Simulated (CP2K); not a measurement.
Runs of CP2K 2026.2 on MoSe. Symmetry: Fm-3m, No. 225, cubic system. The conventional cell has a = 5.786 Å, b = 5.786 Å, c = 5.786 Å, α = 90.00°, β = 90.00°, γ = 90.00°. Mo (site symmetry m-3m) is surrounded by 6 Se at 2.89 Å. Around Se (site symmetry m-3m) lie 6 Mo at 2.89 Å. The cell was built by a generator and needn't be a form met in nature.

```tsv
level	cutoff radius of the dispersion sum (A)	gap on the mesh (eV)	pressure (GPa)	relaxed volume (Å³/atom)
PBE+D3	20	none	0.2	(a)
PBE+D3(BJ)	20	none	0.2	17.41
PBE+D4	20	none	0.2	(b)
PBE+D2	20	none	0.2	17.36
PBE	-	none	0.2	18.07
```

Alike in all rows: task relaxation of cell and atoms; potentials or basis POTENTIAL_UZH Mo GTH-PBE-q14, Se GTH-PBE-q6; DZVP-MOLOPT-PBE-GTH basis; no spin polarisation; cell relaxed; k mesh 6 × 6 × 6; smearing fermi-dirac 0.05 eV.

Problem. Estimate the missing entries.

Solution. (a) 17.66; (b) 17.49.

Caveats: the volume moved by over 15 % at a fixed basis, so the end points are rough; the basis of atomic orbitals isn't converged, which shifts pressures, moduli and gaps; the run breaks the cell's symmetry a little; pairwise dispersion overbinds metals, which lowers pressure and volume (some runs).

A k mesh can miss the band edges, and the runs leave out spin-orbit coupling on Mo, Se.

A gap of «none» marks a metal or a gap under the smearing width.

Wall-clock times with 2 atoms in the input: PBE cell relaxation, 3.3 min; PBE+D2 cell relaxation, 3.4 min; PBE+D3 cell relaxation, 3.4 min; PBE+D3(BJ) cell relaxation, 3.6 min; PBE+D4 cell relaxation, 4.2 min. They ran on one thread of Intel Xeon 6975P-C (Granite Rapids). The times give a sense of scale, and aren't a controlled comparison. The hosts were shared, so the times are rough.
